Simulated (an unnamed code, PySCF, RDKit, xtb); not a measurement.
# Isomers of CH3F3GeS, a sample narrowed down, part 2 of 2

Which of a sample of isomers of CH3F3GeS is the most stable in the gas at 298.15 K, and what are its properties? The sample is small against all isomers, and the most stable one of this formula need not be in it. One structure proposed beforehand is put among the starts (marked given), to see whether the search confirms or beats it.

xtb, the unnamed code and PySCF; isolated molecules. The steps go on from the part before.

## 10. c007a at MP2/def2-TZVPP

File input.yaml:

```yaml
crystal:
  periodic: [false, false, false]
  atoms:
    - {symbol: C, position_ang: [-0.092039, -1.223573, 0.963155]}
    - {symbol: F, position_ang: [-0.918941, 0.474277, -1.999376]}
    - {symbol: F, position_ang: [1.274018, 2.133642, -1.792579]}
    - {symbol: F, position_ang: [-0.690962, 2.097531, 0.146736]}
    - {symbol: Ge, position_ang: [0.240719, 1.102807, -0.899104]}
    - {symbol: S, position_ang: [1.346388, -0.431487, 0.154381]}
    - {symbol: H, position_ang: [0.325212, -2.039492, 1.567447]}
    - {symbol: H, position_ang: [-0.782613, -1.642565, 0.219954]}
    - {symbol: H, position_ang: [-0.613381, -0.517439, 1.622186]}
basis:
  gaussian: {orbitals: def2-TZVPP}
correlation: {method: mp2, frozen_orbitals: {H: 0, Ge: 9, F: 1, S: 5, C: 1}}
```

The run is started by

```sh
$ dft run input.yaml --threads 2 --pin off --max-ram 5220MiB --events-out events.jsonl --progress --plain --runs-dir runs
```

The log of the run:

```text
Warning: RAYON_NUM_THREADS=2 ignored (pool sized by the plan → 2); use --threads N
Functional definition: HF
  name "HF"
  exchange = exact_x
  correlation = 0
1607 factors; integrals over basis functions are off by at most 7.4e-4 eV
mean field evaluation 1: about -76490.7627 eV, gradient 4.9e1 eV
mean field evaluation 2: about -76490.9867 eV, gradient 4.9e1 eV
mean field evaluation 4: about -76495.1456 eV, gradient 3.4e0 eV
mean field evaluation 8: about -76495.2046 eV, gradient 3.8e-1 eV
mean field -76495.20501973 eV, -2811.1469341630 hartree, gradient 3.8e-6 eV, S^2 0.000000; 0 other end points of the search recorded, 0 dependent functions left out
18 core orbitals not correlated: weight in the atoms' cores, before any rotation towards them, 1.000 or more for the frozen orbitals, at most 0.000 for the correlated occupied ones
reference -76495.20501973 eV, -2811.1469341630 hartree; 24, 24 occupied and 214, 214 virtual orbitals, 1607 factors
second order -36.52139005 eV of doubles, -0.00000000 eV of singles
Total energy: -76531.72640978 eV, -2812.4890704922 hartree
```

Wall time 8.7 s (2 threads of Arm Neoverse V1, shared host); peak memory 0.69 GiB.

## 11. c068a at CCSD(T)/def2-SVP

File input.yaml:

```yaml
crystal:
  periodic: [false, false, false]
  atoms:
    - {symbol: C, position_ang: [-0.797778, -0.663332, -1.028709]}
    - {symbol: F, position_ang: [-3.047693, -0.323132, 1.009995]}
    - {symbol: F, position_ang: [-0.597020, 0.753286, 1.596033]}
    - {symbol: F, position_ang: [-2.206756, 1.942351, -0.277095]}
    - {symbol: Ge, position_ang: [-1.674427, 0.419076, 0.301510]}
    - {symbol: S, position_ang: [-1.891083, -0.992403, -2.439455]}
    - {symbol: H, position_ang: [-0.496477, -1.589216, -0.514179]}
    - {symbol: H, position_ang: [0.108676, -0.112316, -1.324551]}
    - {symbol: H, position_ang: [-1.019521, -1.773791, -3.112874]}
basis:
  gaussian: {orbitals: def2-SVP}
correlation: {method: ccsd_t, frozen_orbitals: {H: 0, Ge: 9, F: 1, S: 5, C: 1}}
```

The run is started by

```sh
$ dft run input.yaml --threads 2 --pin off --max-ram 5220MiB --events-out events.jsonl --progress --plain --runs-dir runs
```

The log of the run (excerpt; [...] marks lines left out):

```text
Warning: RAYON_NUM_THREADS=2 ignored (pool sized by the plan → 2); use --threads N
[... 2 set-up lines as earlier in the session ...]
[...]
1157 factors; integrals over basis functions are off by at most 1.2e-3 eV
[...]
mean field -76471.65459639 eV, -2810.2814720680 hartree, gradient 9.3e-6 eV, S^2 0.000000; 0 other end points of the search recorded, 0 dependent functions left out
18 core orbitals not correlated: weight in the atoms' cores, before any rotation towards them, 1.000 or more for the frozen orbitals, at most 0.000 for the correlated occupied ones
reference -76471.65459639 eV, -2810.2814720680 hartree; 24, 24 occupied and 79, 79 virtual orbitals, 1157 factors
second order -28.65333855 eV of doubles, -0.00000000 eV of singles
cycle   1  -28.46919745 eV  change    1.8e-1 eV  update   1.2e-1
[...]
cycle   9  -29.28685876 eV  change    7.6e-7 eV  update   1.3e-5
perturbative correction -0.65051577 eV, -0.0239060135 hartree
Total energy: -76501.59197092 eV, -2811.3816502897 hartree
```

Wall time 27 s (2 threads of Arm Neoverse V1, shared host); peak memory 0.7 GiB.

## 12. Putting it together

Energies in kcal/mol from c007a; G adds the thermal terms to the CCSD(T)/def2-SVP + MP2/def2-TZVPP - MP2/def2-SVP energy. The columns left of the relaxed level are at the tight-binding geometries.

```
label                    SMILES     spin  GFN2-xTB  HF/STO-3G  r2SCAN-D4/def2-SVP  PBE0-D4/def2-SVP  HF/def2-SVP  MP2/def2-SVP  CCSD(T)/def2-SVP + MP2/def2-TZVPP - MP2/def2-SVP     G  share at equilibrium     T1
c007a     C[S][Ge]([F])([F])[F]  singlet       0.0        0.0                 0.0               0.0          0.0           0.0                                               0.0   0.0               100.0 %  0.012
c068a   [F][Ge]([F])([F])[CH2]S  singlet      25.4       13.4                14.6              14.6         13.8          13.9                                              13.5  11.2               < 0.1 %  0.012
c861b  F[CH2][Ge]([F])([F])[SH]  singlet      25.0       16.5                29.0              26.9         28.4          33.3                                              32.0  29.7               < 0.1 %  0.012
```

Lowest found: c007a, `C[S][Ge]([F])([F])[F]`, a singlet. Bond lengths: F2–Ge5 1.718 Å, F3–Ge5 1.711 Å, F4–Ge5 1.718 Å, C1–S6 1.830 Å, Ge5–S6 2.165 Å, C1–H7 1.098 Å, C1–H8 1.098 Å, C1–H9 1.098 Å. Some angles: F2–Ge5–F3 107.1°, F2–Ge5–F4 103.6°, F2–Ge5–S6 113.4°, F3–Ge5–F4 107.2°, F3–Ge5–S6 111.9°, F4–Ge5–S6 113.0°, C1–S6–Ge5 96.9°, S6–C1–H7 105.4°, S6–C1–H8 111.1°, S6–C1–H9 111.1°.

```xyz
9

C    -0.0920   -1.2236    0.9632
F    -0.9189    0.4743   -1.9994
F     1.2740    2.1336   -1.7926
F    -0.6910    2.0975    0.1467
Ge    0.2407    1.1028   -0.8991
S     1.3464   -0.4315    0.1544
H     0.3252   -2.0395    1.5674
H    -0.7826   -1.6426    0.2200
H    -0.6134   -0.5174    1.6222
```

## 13. Density, orbitals and dipole (PBE0/def2-SVPD)

File input.yaml:

```yaml
crystal:
  periodic: [false, false, false]
  atoms:
    - {symbol: C, position_ang: [-0.092039, -1.223573, 0.963155]}
    - {symbol: F, position_ang: [-0.918941, 0.474277, -1.999376]}
    - {symbol: F, position_ang: [1.274018, 2.133642, -1.792579]}
    - {symbol: F, position_ang: [-0.690962, 2.097531, 0.146736]}
    - {symbol: Ge, position_ang: [0.240719, 1.102807, -0.899104]}
    - {symbol: S, position_ang: [1.346388, -0.431487, 0.154381]}
    - {symbol: H, position_ang: [0.325212, -2.039492, 1.567447]}
    - {symbol: H, position_ang: [-0.782613, -1.642565, 0.219954]}
    - {symbol: H, position_ang: [-0.613381, -0.517439, 1.622186]}
basis:
  gaussian:
    orbitals: def2-SVPD
total_charge: 0
hamiltonian:
  xc: pbe0
output:
  forces: true
  orbitals: {seedname: orbitals}
```

The run is started by

```sh
$ dft run input.yaml --threads 2 --pin off --max-ram 5220MiB --events-out events.jsonl --progress --plain --runs-dir runs
```

The log of the run (excerpt; [...] marks lines left out):

```text
Warning: RAYON_NUM_THREADS=2 ignored (pool sized by the plan → 2); use --threads N
[... 2 set-up lines as earlier in the session ...]
[...]
1716 factors; integrals over basis functions are off by at most 9.3e-4 eV
[...]
mean field -76557.15394029 eV, -2813.4235150031 hartree, gradient 6.7e-5 eV, S^2 0.000000; 0 other end points of the search recorded, 0 dependent functions left out
[...]
reference -76557.15398335 eV, -2813.4235165855 hartree; 42, 42 occupied and 136, 136 virtual orbitals, 1716 factors
Total energy: -76557.15398335 eV, -2813.4235165855 hartree
Atom 0 at    -0.092039    -1.223573     0.963155 Å, force    -0.044982    -0.019173     0.015912 eV/Å
Atom 1 at    -0.918941     0.474277    -1.999376 Å, force    -0.191506    -0.070960    -0.175307 eV/Å
Atom 2 at     1.274018     2.133642    -1.792579 Å, force     0.165880     0.183467    -0.157413 eV/Å
Atom 3 at    -0.690962     2.097531     0.146736 Å, force    -0.157534     0.169253     0.137812 eV/Å
Atom 4 at     0.240719     1.102807    -0.899104 Å, force     0.164597    -0.222477     0.151438 eV/Å
Atom 5 at     1.346388    -0.431487     0.154381 Å, force     0.029221    -0.027045     0.018837 eV/Å
Atom 6 at     0.325212    -2.039492     1.567447 Å, force    -0.012106     0.027918    -0.019667 eV/Å
Atom 7 at    -0.782613    -1.642565     0.219954 Å, force     0.025313    -0.004624     0.031911 eV/Å
Atom 8 at    -0.613381    -0.517439     1.622186 Å, force     0.021116    -0.036359    -0.003522 eV/Å
Dipole moment:     0.014881    -0.594003     0.461967 e Å
```

It took 8.1 s on 2 threads of Arm Neoverse V1, shared host; peak memory 0.59 GiB.

## 14. Electronic excitations (TD-CAM-B3LYP/def2-SVPD)

An in-house driver calls PySCF's response routines at TD-CAM-B3LYP/def2-SVPD; it has no typed input.

The log of the run:

```text
coarse grid: 42232 points
cycle   1  E = -2814.0295462459  dE = -1.733e-01  |g| = 9.918e-01  |ddm| = 3.870e+00
cycle   2  E = -2813.9056058512  dE =  1.239e-01  |g| = 1.408e+00  |ddm| = 2.892e+00
cycle   3  E = -2814.1951217228  dE = -2.895e-01  |g| = 6.477e-02  |ddm| = 1.397e+00
cycle   4  E = -2814.1958407676  dE = -7.190e-04  |g| = 3.153e-02  |ddm| = 1.494e-01
cycle   5  E = -2814.1960127925  dE = -1.720e-04  |g| = 4.908e-03  |ddm| = 4.036e-02
cycle   6  E = -2814.1960185495  dE = -5.757e-06  |g| = 9.226e-04  |ddm| = 8.886e-03
final grid: 86920 points
cycle   7  E = -2814.1962339311  dE = -3.268e-07  |g| = 8.437e-04  |ddm| = 3.335e-03
cycle   8  E = -2814.1962338878  dE =  4.326e-08  |g| = 1.051e-03  |ddm| = 1.395e-03
cycle   9  E = -2814.1962340586  dE = -1.707e-07  |g| = 1.097e-04  |ddm| = 7.492e-04
cycle  10  E = -2814.1962340610  dE = -2.394e-09  |g| = 2.449e-05  |ddm| = 1.293e-04
cycle  11  E = -2814.1962340612  dE = -2.774e-10  |g| = 9.130e-06  |ddm| = 7.183e-05
converged SCF energy = -2814.1962340612

Static polarisability (au): isotropic 59.512, principal 50.786 57.365 70.386

Singlet excitations
state   eV       nm        f      main configurations
  1   5.2151    237.7   0.00707   H->L 0.90
  2   6.2209    199.3   0.00643   H->L+1 0.87
  3   7.3884    167.8   0.04948   H-1->L 0.61, H->L+3 0.27
  4   7.7488    160.0   0.02530   H->L+2 0.82
  5   8.0753    153.5   0.00816   H->L+4 0.69, H->L+6 0.23
  6   8.1903    151.4   0.21671   H-1->L+1 0.31, H-1->L 0.25, H->L+3 0.24
  7   8.3181    149.1   0.05174   H-1->L+1 0.56, H->L+3 0.27
  8   8.6200    143.8   0.00075   H->L+6 0.35, H->L+4 0.21, H->L+7 0.17

Triplet excitations (Tamm-Dancoff, eV): 4.7351 5.6471 6.4144
```

The roots found:

```
excited state  energy (eV)  strength
            1        5.215    0.0071
            2        6.221    0.0064
            3        7.388    0.0495
            4        7.749    0.0253
            5        8.075    0.0082
            6        8.190    0.2167
            7        8.318    0.0517
            8        8.620    0.0008
```

## 15. NMR shieldings (GIAO PBE0/pcSseg-1)

An in-house driver calls PySCF's response routines at GIAO PBE0/pcSseg-1; it has no typed input.

The log of the run:

```text
coarse grid: 42232 points
cycle   1  E = -2813.5797046674  dE = -1.744e-01  |g| = 1.312e+00  |ddm| = 3.020e+00
cycle   2  E = -2813.2704747228  dE =  3.092e-01  |g| = 1.974e+00  |ddm| = 1.884e+00
cycle   3  E = -2813.7763591741  dE = -5.059e-01  |g| = 1.588e-01  |ddm| = 1.223e+00
cycle   4  E = -2813.7796244328  dE = -3.265e-03  |g| = 6.865e-02  |ddm| = 1.365e-01
cycle   5  E = -2813.7802278975  dE = -6.035e-04  |g| = 7.942e-03  |ddm| = 5.245e-02
cycle   6  E = -2813.7802440722  dE = -1.617e-05  |g| = 2.016e-03  |ddm| = 1.177e-02
cycle   7  E = -2813.7802452069  dE = -1.135e-06  |g| = 4.021e-04  |ddm| = 2.775e-03
final grid: 86920 points
cycle   8  E = -2813.7804644840  dE = -9.686e-08  |g| = 4.319e-04  |ddm| = 1.196e-03
cycle   9  E = -2813.7804644702  dE =  1.379e-08  |g| = 4.995e-04  |ddm| = 1.107e-03
cycle  10  E = -2813.7804645317  dE = -6.150e-08  |g| = 6.738e-05  |ddm| = 5.986e-04
cycle  11  E = -2813.7804645321  dE = -4.179e-10  |g| = 1.023e-05  |ddm| = 3.836e-05
converged SCF energy = -2813.7804645321

GIAO shielding tensors (ppm)
atom      isotropic    diamagn.    paramagn.     s11        s22        s33       span
  0 C      172.529     251.456     -78.927    162.348    164.602    190.637     28.288
  1 F      311.012     476.957    -165.945    236.628    288.129    408.278    171.650
  2 F      314.349     475.160    -160.811    251.915    281.841    409.291    157.375
  3 F      312.407     477.024    -164.617    236.084    292.285    408.854    172.770
  4 Ge    1345.257    2756.278   -1411.021   1228.047   1324.126   1483.597    255.550
  5 S      631.178    1057.049    -425.871    541.624    558.494    793.417    251.793
  6 H       29.197      28.367       0.830     23.591     25.809     38.191     14.600
  7 H       28.818      30.118      -1.299     22.508     27.399     36.548     14.040
  8 H       28.804      30.150      -1.346     22.424     27.534     36.453     14.029
```

Isotropic shieldings, averaged over atoms that the bond graph makes equivalent (absolute, not shifts):

```
     atoms  shielding (ppm)
        C1            172.5
F2, F3, F4            312.6
       Ge5           1345.3
        S6            631.2
H7, H8, H9            28.94
```

## 16. The cation at the same geometry (PBE0/def2-SVPD)

File input.yaml:

```yaml
crystal:
  periodic: [false, false, false]
  atoms:
    - symbol: C
      position_ang: [-0.092039, -1.223573, 0.963155]
    - symbol: F
      position_ang: [-0.918941, 0.474277, -1.999376]
    - symbol: F
      position_ang: [1.274018, 2.133642, -1.792579]
    - symbol: F
      position_ang: [-0.690962, 2.097531, 0.146736]
    - symbol: Ge
      position_ang: [0.240719, 1.102807, -0.899104]
    - symbol: S
      position_ang: [1.346388, -0.431487, 0.154381]
    - symbol: H
      position_ang: [0.325212, -2.039492, 1.567447]
    - symbol: H
      position_ang: [-0.782613, -1.642565, 0.219954]
    - symbol: H
      position_ang: [-0.613381, -0.517439, 1.622186]
basis:
  gaussian: {orbitals: def2-SVPD}
total_charge: 1
magnetization: {spin_polarized: true, initial_magnetization: 1}
hamiltonian: {xc: {name: PBE0}}
```

The run is started by

```sh
$ dft run input.yaml --threads 2 --pin off --max-ram 5220MiB --events-out events.jsonl --progress --plain --runs-dir runs
```

The log of the run:

```text
Warning: RAYON_NUM_THREADS=2 ignored (pool sized by the plan → 2); use --threads N
[... 2 set-up lines as earlier in the session ...]
  parameter a = 0.25
  parameter kappa = 0.804
  parameter beta = 0.06672455060314922
  exchange = (1 - a)*pbe_x(kappa = kappa, mu = beta*pi^2/3) + a*exact_x
  correlation = pbe_c(beta = beta)
1635 factors; their error is unknown
mean field evaluation 1: about -76530.9427 eV, gradient 6.7e1 eV
mean field evaluation 2: about -76462.9802 eV, gradient 1.5e2 eV
mean field evaluation 4: about -76546.0901 eV, gradient 8.1e0 eV
mean field evaluation 8: about -76546.3549 eV, gradient 9.0e-2 eV
mean field evaluation 16: about -76546.6632 eV, gradient 1.1e-4 eV
mean field -76546.66320754 eV, -2813.0379876853 hartree, gradient 1.2e-5 eV, S^2 0.754691; 0 other end points of the search recorded, 0 dependent functions left out
reference -76546.66325826 eV, -2813.0379895490 hartree; 42, 41 occupied and 136, 137 virtual orbitals, 1635 factors
Total energy: -76546.66325826 eV, -2813.0379895490 hartree
```

It took 15 s on 2 threads of Arm Neoverse V1, shared host; peak memory 0.86 GiB.

Difference from the parent: 10.49 eV.

## 17. The anion at the same geometry (PBE0/def2-SVPD)

Edit input.yaml of step 16 so:

```diff
@@ -22,5 +22,11 @@
 basis:
-  gaussian: {orbitals: def2-SVPD}
-total_charge: 1
-magnetization: {spin_polarized: true, initial_magnetization: 1}
-hamiltonian: {xc: {name: PBE0}}
+  gaussian:
+    orbitals: def2-SVPD
+total_charge: -1
+magnetization:
+  spin_polarized: true
+  initial_magnetization: 1
+scf:
+  lower_state_search: off
+hamiltonian:
+  xc: {name: PBE0}
```

The run is started by

```sh
$ dft run input.yaml --threads 2 --pin off --max-ram 5220MiB --events-out events.jsonl --progress --plain --runs-dir runs
```

The log of the run (excerpt; [...] marks lines left out):

```text
Warning: RAYON_NUM_THREADS=2 ignored (pool sized by the plan → 2); use --threads N
[... 2 set-up lines as earlier in the session ...]
[...]
1635 factors; their error is unknown
[...]
mean field -76556.98414957 eV, -2813.4172753090 hartree, gradient 3.8e-6 eV, S^2 0.751691; 0 other end points of the search recorded, 0 dependent functions left out
reference -76556.98419113 eV, -2813.4172768362 hartree; 43, 42 occupied and 135, 136 virtual orbitals, 1635 factors
Total energy: -76556.98419113 eV, -2813.4172768362 hartree
Checks for a lower state left out: stability, starts, cluster_reference, orbital_swaps, neighbouring_geometries, increment
```

It took 9.9 s on 2 threads of Arm Neoverse V1, shared host; peak memory 0.74 GiB.

Parent less the species with the added electron: -0.17 eV. The extra electron isn't bound at this geometry, so the number measures the basis, not the molecule.

## 18. The triplet at the same geometry (PBE0/def2-SVPD)

Edit input.yaml of step 17 so:

```diff
@@ -1 +1,4 @@
+basis:
+  gaussian:
+    orbitals: def2-SVPD
 crystal:
@@ -21,11 +24,5 @@
       position_ang: [-0.613381, -0.517439, 1.622186]
-basis:
-  gaussian:
-    orbitals: def2-SVPD
-total_charge: -1
 magnetization:
   spin_polarized: true
-  initial_magnetization: 1
-scf:
-  lower_state_search: off
+  initial_magnetization: 2
 hamiltonian:
```

The run is started by

```sh
$ dft run input.yaml --threads 2 --pin off --max-ram 5220MiB --events-out events.jsonl --progress --plain --runs-dir runs
```

The log of the run (excerpt; [...] marks lines left out):

```text
Warning: RAYON_NUM_THREADS=2 ignored (pool sized by the plan → 2); use --threads N
[... 7 set-up lines as earlier in the session ...]
1635 factors; their error is unknown
mean field evaluation 1: about -76543.5764 eV, gradient 4.8e1 eV
mean field evaluation 2: about -76506.5601 eV, gradient 1.1e2 eV
mean field evaluation 4: about -76551.8315 eV, gradient 4.5e0 eV
mean field evaluation 8: about -76551.9415 eV, gradient 1.4e-1 eV
mean field evaluation 16: about -76552.2528 eV, gradient 3.5e-3 eV
mean field evaluation 32: about -76552.2145 eV, gradient 2.5e0 eV
mean field -76552.25281532 eV, -2813.2434019823 hartree, gradient 1.2e-5 eV, S^2 2.006275; 4 other end points of the search recorded, 0 dependent functions left out
reference -76552.25286157 eV, -2813.2434036820 hartree; 43, 41 occupied and 135, 137 virtual orbitals, 1635 factors
Total energy: -76552.25286157 eV, -2813.2434036820 hartree
```

Wall time 20 s (2 threads of Arm Neoverse V1, shared host); peak memory 0.88 GiB.

It lies 4.90 eV above the singlet.

## 19. Outcome

This closing draws on all 2 parts.

```
                                           quantity                                                                     value
                             lowest structure found                                            C[S][Ge]([F])([F])[F], singlet
                                      next finalist               [F][Ge]([F])([F])[CH2]S, singlet, 11.2 kcal/mol higher in G
          share at equilibrium, among the finalists                                                                   100.0 %
                                             funnel  29 starts, 25 minima at GFN2-xTB, 11 screening runs, 3 relaxed, 3 ranked
                     dipole moment (PBE0/def2-SVPD)                                                                    3.62 D
                       HOMO energy (PBE0/def2-SVPD)                                                                  -8.25 eV
                       LUMO energy (PBE0/def2-SVPD)                                                                  -1.54 eV
                     HOMO–LUMO gap (PBE0/def2-SVPD)                                                                   6.71 eV
         lowest excitation (TD-CAM-B3LYP/def2-SVPD)                                                       5.22 eV (f = 0.007)
       strongest of the states computed, same level                                                       8.19 eV (f = 0.217)
lowest triplet excitation, same level, Tamm-Dancoff                                                                   4.74 eV
                         vertical ionisation energy                                                                  10.49 eV
                         vertical electron affinity                        -0.17 eV (unbound: the value depends on the basis)
                      vertical triplet less singlet                                                                  +4.90 eV
```

**Reading.** The lowest structure found is `C[S][Ge]([F])([F])[F]`. Among the finalists first place is clear (11.2 kcal/mol); structures outside the list aren't covered. GFN2-xTB, HF/STO-3G, r2SCAN-D4/def2-SVP, PBE0-D4/def2-SVP, HF/def2-SVP and MP2/def2-SVP already put its bonding pattern lowest among the structures in one piece. The structure proposed beforehand is the winner. Lowest found is not proven lowest: the search is finite, and each finalist counts with one conformer. Only 12 drawn patterns were tried, so whole families of isomers are missing, and the result ranks this sample alone.
